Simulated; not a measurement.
# Co (hcp type): how the settings move a single-point run

How sensitive is a single-point run of Co (hcp type) to its settings? A reference run comes first, then one run with altered input.

Program: an electronic-structure code. Level of theory: reference: DFT, PBEsol, all-electron PAW with datasets made for the crystal, scalar-relativistic. These are calculated values, not measurements.

1 further run of the same task is left out (it didn't finish). Runs told in other sessions of the task aren't counted.

**1. The structure to begin with**

The structure is hexagonal, space group P6_3/mmc (No. 194). Conventional cell: a = 2.319 Å, b = 2.319 Å, c = 3.743 Å, α = 90.00°, β = 90.00°, γ = 120.00°. Around Co (site symmetry -6m2) lie 12 Co at 2.30 to 2.32 Å.

Structure file:

```
CELL_PARAMETERS angstrom
2.31884 0.00000 0.00000
-1.15942 2.00817 0.00000
0.00000 0.00000 3.74341
ATOMIC_POSITIONS crystal
Co 0.33333 0.66667 0.25000
Co 0.66667 0.33333 0.75000
```

**2. The reference run**

Input file input.yaml:

```yaml
crystal:
  lattice:
    - [2.3188398834, 0.0, 0.0]
    - [-1.1594199417, 2.0081742463, 0.0]
    - [0.0, 0.0, 3.7434129659]
  atoms:
    - { symbol: Co, position: [0.3333333333, 0.6666666667, 0.25], spin: 1.7 }
    - { symbol: Co, position: [0.6666666667, 0.3333333333, 0.75], spin: 1.7 }
magnetization:
  spin_polarized: true
kpoints:
  mp_grid: { grid: [20, 20, 11] }
scf:
  occupations: { method: fermi_dirac, width: 0.05 }
hamiltonian:
  xc: pbesol
  pseudopotentials: { kind: all_electron, datasets: crystal }
output:
  forces: true
  stress: true
  eigenvalues: true
```

Launch:

```console
> dft run input.yaml --threads 1 --pin off --max-ram 3072MiB --backend cpu --events-out ev --progress --plain --runs-dir out
```

Excerpt of the output:

```text
[...]
Basis set: ecut = 400 eV, 313 PW (Γ), exchange–correlation on 32×32×50 points (8 copies of the dense FFT grid, shifted against one another)
[...]
Magnetic group: BNS 194.263 (UNI 1493), of the structure as read, at distance tolerance 2.6e-5 Å
k-points: 264 of 4400
[...]
SCF iter   1: F=—  HF=-75768.375935 eV  |F-HF|=—  |Δ(HF+E_count)|=         —  Δρ=1.49e-2 (↑1.49e-2 ↓7.05e-3)  dr2=2.01e-2  dr2_m=2.58e-3  M=2.719 μB ∫|m|=2.907 μB  β_m=0.30  ethr=4.61e-5  ⟨swp⟩=3.7  Hψ=71430  notcnv=0
preconditioner: auto → none  [metal: Δε(μ)=0.001 eV  Ē_g=11.551 eV  σ=0.050 eV  W_gap=0.01  n_scr=2 (ndim 8)  ℏωp=37.7 eV  f_vac=0.000  D(μ)=2.58/eV (n_scr^D=36)]
SCF iter   2: F=—  HF=-75768.331628 eV  |F-HF|=—  |Δ(HF+E_count)|=   4.43e-2  Δρ=1.67e-2 (↑1.67e-2 ↓8.42e-3)  dr2=4.57e-2  dr2_m=2.88e-3  M=2.693 μB ∫|m|=2.884 μB  β_m=0.43  ethr=4.61e-5  ⟨swp⟩=3.0  Hψ=30755  notcnv=0
[...]
SCF iter   7: F=—  HF=-75768.315162 eV  |F-HF|=—  |Δ(HF+E_count)|=   5.97e-7  Δρ=5.29e-5 (↑5.02e-5 ↓5.29e-5)  dr2=4.59e-9  dr2_m=4.20e-7  M=2.709 μB ∫|m|=2.898 μB  β_m=0.93  ethr=4.91e-9  ⟨swp⟩=2.7  Hψ=23840  notcnv=0
SCF iter   8: F=-75768.315162 eV  HF=-75768.315162 eV  |F-HF|=3.47e-8  |Δ(HF+E_count)|=   2.70e-7  Δρ=1.31e-5 (↑4.24e-6 ↓1.31e-5)  dr2=3.25e-8  dr2_m=3.53e-9  M=2.710 μB ∫|m|=2.900 μB  ethr=1.35e-11  ⟨swp⟩=4.0  Hψ=34292  notcnv=0
[...]
SCF converged after 8 iterations
Magnetization: 2.7104 μB (18.3552 up, 15.6448 down)
[...]
Free energy (F): -75768.315167 eV
[...]
E sigma→0 (E₀):  -75768.304322 eV
[...]
Fermi energy:    24.473108 eV
[...]
  P = ⅓ Tr σ = 62.5304 GPa (625.304 kbar)
[...]
```

Run time: 91 s. Hardware: 1 thread of Arm Neoverse V1, shared host; peak memory 1.3 GiB.

**3. Variant: symmetry.detect false, mp_grid.grid [10, 10, 6], mixing.algorithm broyden, mixing.beta 0.9**

Changes to input.yaml since step 2:

```diff
@@ -8,2 +8,3 @@
     - { symbol: Co, position: [0.6666666667, 0.3333333333, 0.75], spin: 1.7 }
+  symmetry: { detect: false }
 magnetization:
@@ -11,5 +12,6 @@
 kpoints:
-  mp_grid: { grid: [20, 20, 11] }
+  mp_grid: { grid: [10, 10, 6] }
 scf:
   occupations: { method: fermi_dirac, width: 0.05 }
+  mixing: { algorithm: broyden, beta: 0.9 }
 hamiltonian:
```

Launch:

```console
> dft run input.yaml --threads 1 --pin off --max-ram 3072MiB --backend cpu --events-out ev --progress --plain --runs-dir out
```

The log of the run:

```text
hamiltonian.pseudopotentials.datasets: crystal makes datasets for this crystal and solves the spheres of its atoms anew in each pass: cutoff 400.0 eV, the density's 1600.0 eV; for an error of 0.50 meV an atom under PBE, 1.0 meV for the cell; an energy difference from a run of another recipe may be off by several times the error for the cell, under r2SCAN by more, where some 0.1 meV an atom stays at smaller errors; Co in spheres of 1.148 Å, 17 of its electrons in bands
Engine: dft
Pseudopotentials: kind: all_electron
Pseudopotential: Co, paw, valence charge 17, recommended cutoff 400 eV (normal), Koelling and Harmon's equation, gaussian nucleus
Functional definition: PBEsol
  exchange = pbesol_x
  correlation = pbesol_c
a search for the magnetic state begins, with frozen cores and fixed partial waves. It gives no result and prints no iterations
the search for the magnetic state of this step took 12 SCF iterations with frozen cores. It stayed in its first state, in which the spheres begin
Crystal: 2 atoms, lattice volume = 17.432 Å³
Basis set: ecut = 400 eV, 313 PW (Γ), exchange–correlation on 32×32×50 points (8 copies of the dense FFT grid, shifted against one another)
Bands: 23, of which v1, the nominal top of the filled ones, is band 17 counted from 1 (16 counted from 0)
Symmetry: 1 space group operations
k-points: 304 of 600 (time reversal used)
Non-local potential: Co, projectors of the file, l = 0: 2, l = 1: 2, l = 2: 2
PAW form: soft (Blöchl's): semilocal exchange-correlation on the pseudo side does not see the compensation charge
PAW one-centre angular grid: Co, 590 points (default); XC on its mesh's 1871 points in the sphere
Initial density: read from a saved state, or passed on in memory by an earlier SCF of this step, an earlier step, the calling program or the single point that the run made first
Starting moments: Σ|m| = 3.4 μB on 2 of 2 sites; this step starts from the density that it was given
Initial wavefunctions: pseudopotential atomic-orbital guess
Functional: x = pbesol(κ = 0.804, μ = 0.12345679012345678), c = pbesol(β = 0.046)
iter 1 solved again at ethr=4.60e-5 eV; its pass at ethr=1.00e-1 eV (dr2=1.56e-2 eV) is discarded
SCF iter   1: F=—  HF=-75768.376881 eV  |F-HF|=—  |Δ(HF+E_count)|=         —  Δρ=1.49e-2 (↑1.49e-2 ↓7.01e-3)  dr2=2.00e-2  dr2_m=2.63e-3  M=2.728 μB ∫|m|=2.919 μB  β_m=3.60  ethr=4.60e-5  ⟨swp⟩=3.6  Hψ=82248  notcnv=0
preconditioner: auto → none  [metal: Δε(μ)=0.021 eV  Ē_g=11.576 eV  σ=0.050 eV  W_gap=0.10  n_scr=2 (ndim 8)  ℏωp=37.7 eV  f_vac=0.000  D(μ)=1.89/eV (n_scr^D=22)]
SCF iter   2: F=—  HF=-75768.375621 eV  |F-HF|=—  |Δ(HF+E_count)|=   1.26e-3  Δρ=2.41e-2 (↑1.82e-2 ↓2.41e-2)  dr2=1.70e-1  dr2_m=1.11e-2  M=2.674 μB ∫|m|=2.875 μB  β_m=3.60  ethr=4.60e-5  ⟨swp⟩=3.4  Hψ=39811  notcnv=0  κ⁻¹=1.0e0(r=1)
SCF iter   3: F=—  HF=-75768.330597 eV  |F-HF|=—  |Δ(HF+E_count)|=   4.50e-2  Δρ=1.53e-2 (↑1.53e-2 ↓9.63e-3)  dr2=6.43e-2  dr2_m=3.87e-3  M=2.735 μB ∫|m|=2.922 μB  β_m=3.60  ethr=4.60e-5  ⟨swp⟩=3.6  Hψ=40300  notcnv=0  κ⁻¹=9.7e-2(r=2)
SCF iter   4: F=—  HF=-75768.309522 eV  |F-HF|=—  |Δ(HF+E_count)|=   2.11e-2  Δρ=1.21e-2 (↑7.36e-3 ↓1.21e-2)  dr2=4.91e-2  dr2_m=7.19e-3  M=2.723 μB ∫|m|=2.913 μB  β_m=3.60  ethr=4.60e-5  ⟨swp⟩=3.1  Hψ=34766  notcnv=0  κ⁻¹=4.1e-2(r=3)
SCF iter   5: F=—  HF=-75768.314111 eV  |F-HF|=—  |Δ(HF+E_count)|=   4.59e-3  Δρ=1.12e-2 (↑6.23e-3 ↓1.12e-2)  dr2=5.27e-2  dr2_m=3.68e-3  M=2.721 μB ∫|m|=2.911 μB  β_m=3.60  ethr=4.60e-5  ⟨swp⟩=2.5  Hψ=28175  notcnv=0  defer=45  κ⁻¹=4.8e-3(r=4)
iter 6 solved again at ethr=8.38e-7 eV; its pass at ethr=4.60e-5 eV (dr2=2.85e-4 eV) is discarded
SCF iter   6: F=—  HF=-75768.315532 eV  |F-HF|=—  |Δ(HF+E_count)|=   1.42e-3  Δρ=2.62e-3 (↑2.62e-3 ↓1.44e-3)  dr2=2.95e-4  dr2_m=6.25e-4  M=2.718 μB ∫|m|=2.911 μB  β_m=3.60  ethr=8.38e-7  ⟨swp⟩=2.1  Hψ=56309  notcnv=0  κ⁻¹=4.8e-3(r=4)
SCF iter   7: F=—  HF=-75768.315954 eV  |F-HF|=—  |Δ(HF+E_count)|=   4.22e-4  Δρ=4.25e-4 (↑4.25e-4 ↓2.59e-4)  dr2=6.41e-6  dr2_m=1.80e-5  M=2.718 μB ∫|m|=2.913 μB  β_m=3.60  ethr=8.38e-7  ⟨swp⟩=2.7  Hψ=26828  notcnv=0  κ⁻¹=3.8e-5(r=5)
SCF iter   8: F=—  HF=-75768.315977 eV  |F-HF|=—  |Δ(HF+E_count)|=   2.35e-5  Δρ=2.66e-4 (↑2.61e-4 ↓2.66e-4)  dr2=1.84e-7  dr2_m=1.10e-5  M=2.720 μB ∫|m|=2.912 μB  β_m=3.60  ethr=1.89e-8  ⟨swp⟩=3.0  Hψ=33091  notcnv=0  κ⁻¹=1.4e-5(r=6)
SCF iter   9: F=—  HF=-75768.315994 eV  |F-HF|=—  |Δ(HF+E_count)|=   1.65e-5  Δρ=1.35e-4 (↑1.35e-4 ↓1.22e-4)  dr2=2.32e-7  dr2_m=2.58e-6  M=2.720 μB ∫|m|=2.913 μB  β_m=3.60  ethr=5.41e-10  ⟨swp⟩=4.0  Hψ=40708  notcnv=0  κ⁻¹=7.9e-7(r=7)
SCF iter  10: F=—  HF=-75768.315994 eV  |F-HF|=—  |Δ(HF+E_count)|=   6.04e-7  Δρ=1.05e-4 (↑1.05e-4 ↓1.05e-4)  dr2=1.41e-8  dr2_m=1.75e-6  M=2.720 μB ∫|m|=2.914 μB  β_m=3.60  ethr=5.41e-10  ⟨swp⟩=3.6  Hψ=36125  notcnv=0  κ⁻¹=5.6e-7(r=8)
SCF iter  11: F=-75768.315998 eV  HF=-75768.315998 eV  |F-HF|=1.33e-8  |Δ(HF+E_count)|=   3.42e-6  Δρ=8.71e-6 (↑8.03e-6 ↓8.71e-6)  dr2=4.22e-9  dr2_m=9.77e-9  M=2.720 μB ∫|m|=2.914 μB  ethr=4.15e-11  ⟨swp⟩=4.0  Hψ=40022  notcnv=0
SCF 1 converged in 11 iterations: F = -75768.316002 eV  dr2 = 4.22e-9
  Residual-converged pass: ⟨swp⟩=2.0  Hψ=18438  notcnv=0  max |occ|·‖R‖ = 5.3e-6 eV (tolerance 5.3e-6 eV)  dr2=4.21e-9  dr2_m=9.72e-9  dr2_onsite=1.58e-8  max |Δocc| = 4.9e-11
this state was not tested for a lower state beside it, because the mixer in use, unlike msr1, does not test its closes by its own steps (another_mixer; see scf.mixing.algorithm and scf.lower_state_search)
SCF converged after 11 iterations
Magnetization: 2.7204 μB (18.3602 up, 15.6398 down)
Absolute magnetization: 2.9141 μB (∫|ρ↑−ρ↓|)
Spin contamination: -0.0589 ħ² per cell (⟨S²⟩ above its minimum at these occupations)
Per-site moments (μB) at R_I (Å): [(1.4052845025306022, 0.9492542482384649), (1.4052789148033666, 0.9492542482384649)]
Free energy (F): -75768.316002 eV
Harris-Foulkes:  -75768.316002 eV  (|F-HF|=1.33e-8)
Internal energy: -75768.299833 eV  (E = F + TS)
E sigma→0 (E₀):  -75768.307917 eV
Entropy (-TS):   -0.016169 eV (-8.085 meV/atom)
Past the cutoff: the bands carry plane waves up to 1.75 times it, of which those up to 1.5 times it add -0.000424 eV an atom, each by itself; the spheres take 0.000192 eV an atom off the energy for waves past 1.75 times it
By the cutoff:   a pressure is off by up to 0.008 GPa (1.2 times the spheres' own share and the shells' term, over an atom's volume, and 0.004 GPa: a bound that held against runs at twice the plane waves)
Past the cutoffs: a stress includes -0.0013 GPa for waves and charges beyond them, in addition to the slope of what the spheres take
In the spheres:  the bands' charges fall short by 3.5e-7 e at most (sound up to 1e-3)
Fermi energy:    24.502867 eV
--- Per-component energies (eV) ---
  The terms above E_closure are by the made datasets' own strengths, without shells solved beside the bands.
--- Forces (eV/Å), atoms counted from 1 ---
  atom   1  Co     0.00000003    -0.00000003     0.00000042
  atom   2  Co    -0.00000001     0.00000002    -0.00000043
  max |Σ_I F_I| component: 2.03e-8 eV/Å
--- Stress (GPa, compression-positive) ---
       62.361966       0.000000       0.000000
        0.000000      62.361966       0.000000
        0.000000       0.000000      62.934310
  P = ⅓ Tr σ = 62.5527 GPa (625.527 kbar)
--- Band table (eV; the first three rows and the last of 608) ---
  k-point 0 ↑: bands = ["-71.3810", "-71.2318", "-35.0904", "-34.4839", "-34.4839", "-34.3845", "-34.3845", "-34.3732", "14.0824", "18.1156", "21.5352", "21.5398", "21.5398", "22.0028", "22.0028", "22.4972", "22.4972", "24.0690", "24.0690", "24.2191", "33.0341"]
  k-point 1 ↑: bands = ["-71.3711", "-71.2419", "-35.0434", "-34.4773", "-34.4773", "-34.4223", "-34.3911", "-34.3911", "14.4149", "18.0815", "21.4296", "21.4493", "21.4493", "21.8944", "21.8944", "22.7310", "22.7310", "23.2140", "24.0511", "24.0511", "34.6039"]
  k-point 2 ↑: bands = ["-71.3439", "-71.2693", "-34.9143", "-34.5558", "-34.4591", "-34.4591", "-34.4094", "-34.4094", "15.3549", "17.7360", "21.1859", "21.3729", "21.3729", "21.6575", "21.6575", "21.6716", "23.1956", "23.1956", "23.9336", "23.9336", "38.0324"]
  k-point 303 ↓: bands = ["-69.4852", "-69.4852", "-33.3958", "-33.3958", "-32.8763", "-32.8763", "-32.8659", "-32.8658", "19.0928", "19.0928", "21.0412", "21.0412", "24.1488", "24.1488", "24.6655", "24.6655", "26.0085", "26.0085", "27.1872", "27.1872", "34.8002"]
```

Run time: 5.4 min. Hardware: 1 thread of Arm Neoverse V1, shared host; peak memory 2 GiB.

Changing the use of symmetry, k-point mesh and mixing hardly moves the energy: -0.4 meV/atom. Cost: 11 SCF cycles against 8, 5.4 min against 91 s.

**4. Comparison**

| run | ending | energy change | pressure (GPa) | abs. moment (μB) | force (eV/Å) | cycles | time |
| --- | --- | --- | --- | --- | --- | --- | --- |
| reference | converged | 0 | 62.5 | 2.90 | 0.00 | 8 | 91 s |
| 1: symmetry.detect false, mp_grid.grid [10, 10, 6], mixing.algorithm broyden, mixing.beta 0.9 | converged | -0.4 meV/atom | 62.6 | 2.91 | 0.00 | 11 | 5.4 min |

Residual by cycle in the longest SCF loop of each run; runs are numbered as in the table. The quantity is the density residual dr2, in eV.

| cycle | reference | run 1 |
| --- | --- | --- |
| 1 | 0.0201 | 0.02 |
| 2 | 0.0457 | 0.17 |
| 3 | 0.00182 | 0.0643 |
| 4 | 1.5e-4 | 0.0491 |
| 5 | 4.6e-5 | 0.0527 |
| 6 | 1.7e-6 | 3.0e-4 |
| 7 | 4.6e-9 | 6.4e-6 |
| 8 | 3.2e-8 | 1.8e-7 |
| 9 | - | 2.3e-7 |
| 10 | - | 1.4e-8 |
| 11 | - | 4.2e-9 |

Changing the use of symmetry, k-point mesh and mixing hardly moves the energy: -0.4 meV/atom. Cost: 11 SCF cycles against 8, 5.4 min against 91 s. The structure is not at rest: the sound run finds 63 GPa, so these are no properties of the relaxed crystal. 
